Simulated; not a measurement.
# Na3Cl (element-swapped structure): how the settings move a single-point run

Aim: see which settings change the result for Na3Cl (element-swapped structure), by how much, and at what cost.

Computed with an electronic-structure code (reference: DFT PBEsol, plane waves, PAW, scalar-relativistic, no spin polarisation, unless a step's input says otherwise).

## (1) The starting structure

The structure is triclinic, space group P1 (No. 1). The conventional cell has a = 5.176 Å, b = 5.199 Å, c = 9.047 Å, α = 90.95°, β = 90.12°, γ = 119.18°. Around Cl (site symmetry 1) lie 11 Na at 2.84 to 3.69 Å. Cl (site symmetry 1) is surrounded by 9 Na at 2.82 to 3.42 Å. Around Na (site symmetry 1) lie 3 Cl at 2.84 to 3.19 Å and 3 Na at 3.01 to 3.27 Å. Around Na (site symmetry 1) lie 2 Cl at 2.82 to 2.88 Å and 3 Na at 3.00 to 3.17 Å. Around Na (site symmetry 1) lie 3 Na at 2.80 to 3.13 Å and 1 Cl at 2.93 Å. Na (site symmetry 1) has 4 Cl at 2.89 to 3.54 Å and 5 Na at 2.99 to 3.53 Å as nearest neighbours. Na (site symmetry 1) has 7 Na at 2.80 to 3.58 Å and 4 Cl at 3.04 to 3.59 Å as nearest neighbours. Around Na (site symmetry 1) lie 5 Na at 2.99 to 3.45 Å and 3 Cl at 3.08 to 3.33 Å.

Coordinates:

```
CELL_PARAMETERS angstrom
5.19869 0.04350 -0.04278
-2.56167 4.49781 -0.00543
-0.07552 -0.05467 9.04615
ATOMIC_POSITIONS crystal
Cl 0.30341 0.62963 0.23438
Cl 0.72419 0.37115 0.75140
Na 0.98294 0.01295 0.28858
Na 0.98314 0.99167 0.76766
Na 0.28536 0.68632 0.59865
Na 0.69243 0.30652 0.06881
Na 0.38518 0.63782 0.89933
Na 0.71689 0.37926 0.39734
```

## (2) Reference

File input.yaml:

```yaml
crystal:
  lattice:
    - [5.19868928, 0.04349835, -0.04277644]
    - [-2.56167399, 4.49780903, -0.00542981]
    - [-0.07551503, -0.0546655, 9.0461538]
  atoms:
    - { symbol: Cl, position: [0.303414, 0.629632, 0.234378] }
    - { symbol: Cl, position: [0.724188, 0.371146, 0.751395] }
    - { symbol: Na, position: [0.982937, 0.012955, 0.288577] }
    - { symbol: Na, position: [0.98314, 0.991672, 0.767656] }
    - { symbol: Na, position: [0.285358, 0.686325, 0.598653] }
    - { symbol: Na, position: [0.692432, 0.306517, 0.068812] }
    - { symbol: Na, position: [0.385182, 0.637817, 0.899333] }
    - { symbol: Na, position: [0.716887, 0.379258, 0.397344] }
kpoints:
  mp_grid: { grid: [4, 4, 2], shift: [0.0, 0.5, 0.0] }
magnetization:
  spin_polarized: false
scf:
  occupations: { method: gaussian, width: 0.1957 }
hamiltonian:
  pseudopotentials: { kind: paw }
  xc: pbesol
basis:
  ecutwfc: 420
output:
  forces: true
  stress: true
  eigenvalues: true
```

The run is started by

```
$ dft run input.yaml --threads 1 --pin off --max-ram 2560MiB --backend cpu --events-out ev --progress --plain --runs-dir out
```

## (3) Changing settings: occupations.method tetrahedron_uncorrected, xc lda, width left out

Changes to input.yaml since step 2:

```diff
@@ -19,6 +19,6 @@
 scf:
-  occupations: { method: gaussian, width: 0.1957 }
+  occupations: { method: tetrahedron_uncorrected }
 hamiltonian:
   pseudopotentials: { kind: paw }
-  xc: pbesol
+  xc: lda
 basis:
```

## (4) Variant: starting moments, symmetry.detect false, spin_polarized true, xc_grid 3

File input.yaml:

```yaml
crystal:
  lattice:
    - [5.19868928, 0.04349835, -0.04277644]
    - [-2.56167399, 4.49780903, -0.00542981]
    - [-0.07551503, -0.0546655, 9.0461538]
  atoms:
    - { symbol: Cl, position: [0.303414, 0.629632, 0.234378], spin: 0.2 }
    - { symbol: Cl, position: [0.724188, 0.371146, 0.751395], spin: 0.2 }
    - { symbol: Na, position: [0.982937, 0.012955, 0.288577], spin: 0.2 }
    - { symbol: Na, position: [0.98314, 0.991672, 0.767656], spin: 0.2 }
    - { symbol: Na, position: [0.285358, 0.686325, 0.598653], spin: 0.2 }
    - { symbol: Na, position: [0.692432, 0.306517, 0.068812], spin: 0.2 }
    - { symbol: Na, position: [0.385182, 0.637817, 0.899333], spin: 0.2 }
    - { symbol: Na, position: [0.716887, 0.379258, 0.397344], spin: 0.2 }
  symmetry: { detect: false }
kpoints:
  mp_grid: { grid: [4, 4, 2], shift: [0.0, 0.5, 0.0] }
magnetization:
  spin_polarized: true
scf:
  occupations: { method: gaussian, width: 0.1957 }
hamiltonian:
  pseudopotentials: { kind: paw }
  xc: pbesol
basis:
  ecutwfc: 420
  xc_grid: 3
output:
  forces: true
  stress: true
  eigenvalues: true
```

## (5) Changed: n_extra_bands 8, eigensolver.kind davidson, basis.precision f64

Changes to input.yaml since step 2:

```diff
@@ -20,2 +20,4 @@
   occupations: { method: gaussian, width: 0.1957 }
+  n_extra_bands: 8
+  eigensolver: { kind: davidson }
 hamiltonian:
@@ -25,2 +27,3 @@
   ecutwfc: 420
+  precision: f64
 output:
@@ -29 +32,5 @@
   eigenvalues: true
+  write_density: true
+  write_potential: true
+  elf: true
+  volumetric_format: npy
```

## (6) A further run, with the input changed

Changes to input.yaml since step 2:

```diff
@@ -2,5 +2,5 @@
   lattice:
-    - [5.19868928, 0.04349835, -0.04277644]
-    - [-2.56167399, 4.49780903, -0.00542981]
-    - [-0.07551503, -0.0546655, 9.0461538]
+    - [3.6390825, 0.03044884, -0.02994351]
+    - [-1.79317179, 3.14846632, -0.00380087]
+    - [-0.05286052, -0.03826585, 6.33230766]
   atoms:
@@ -20,2 +20,3 @@
   occupations: { method: gaussian, width: 0.1957 }
+  max_iter: 60
 hamiltonian:
```

(Steps that only read results are left out.)

Q: Predict the outcome of this session. Wanted: for each run, ending; energy change; pressure; gap; force.

**Answer**, as computed:

| run | ending | energy change | pressure (GPa) | gap (eV) | force (eV/Å) | cycles | time |
| --- | --- | --- | --- | --- | --- | --- | --- |
| reference | converged | 0 | 2.3 | 0.00 | 0.86 | 8 | 6.9 s |
| 1: occupations.method tetrahedron_uncorrected, xc lda, width left out | converged | not comparable | 1.2 | 0.00 | 0.80 | 8 | 6.7 s |
| 2: starting moments, symmetry.detect false, spin_polarized true, xc_grid 3 | converged | 0.0 meV/atom | 2.3 | 0.00 | 0.86 | 22 | 41 s |
| 3: n_extra_bands 8, eigensolver.kind davidson, basis.precision f64 | converged | 0.0 meV/atom | 2.3 | 0.00 | 0.86 | 8 | 14 s |
| 4: structure | converged | +3.52 eV/atom | 152.4 | 0.10 | 6.86 | 7 | 3 s |

Times don't compare one to one where runs were asked for different outputs or read a saved state (see the inputs); cycles may leave out searches for a lower state.

Residual by cycle in the longest SCF loop of each run; runs are numbered as in the table. The quantity is the density residual dr2, in eV.

| cycle | reference | run 1 | run 2 | run 3 | run 4 |
| --- | --- | --- | --- | --- | --- |
| 1 | 0.0422 | 0.0609 | 22.2 | 0.0366 | 2.07 |
| 3 | 0.0038 | 0.00425 | 0.912 | 0.00299 | 0.0104 |
| 5 | 2.4e-5 | 1.9e-5 | 0.0373 | 1.4e-5 | 3.5e-5 |
| 7 | 2.2e-7 | 2.3e-7 | 0.00317 | 4.1e-7 | 6.8e-8 |
| 9 | - | - | 2.8e-4 | - | - |
| 11 | - | - | 3.1e-6 | - | - |
| 12 | - | - | 3.9e-7 | - | - |
| 14 | - | - | 7.7e-9 | - | - |
| 16 | - | - | 1.2e-9 | - | - |
| 18 | - | - | 6.0e-9 | - | - |
| 20 | - | - | 4.6e-10 | - | - |
| 22 | - | - | 4.9e-11 | - | - |

Of the converged runs whose energies compare with the reference's, none moves it noticeably.

Caveats on the reference run: its mesh is coarse for a cell with so small a gap or none; the structure is made up and not relaxed.

Cost: 5 timed runs behind this (inputs of 8 atoms) needed 3 to 41 s of wall time each (median 6.9 s), on one thread of Intel Xeon Platinum 8488C (Sapphire Rapids). The hosts were shared, so the times are rough. The program was a development build.
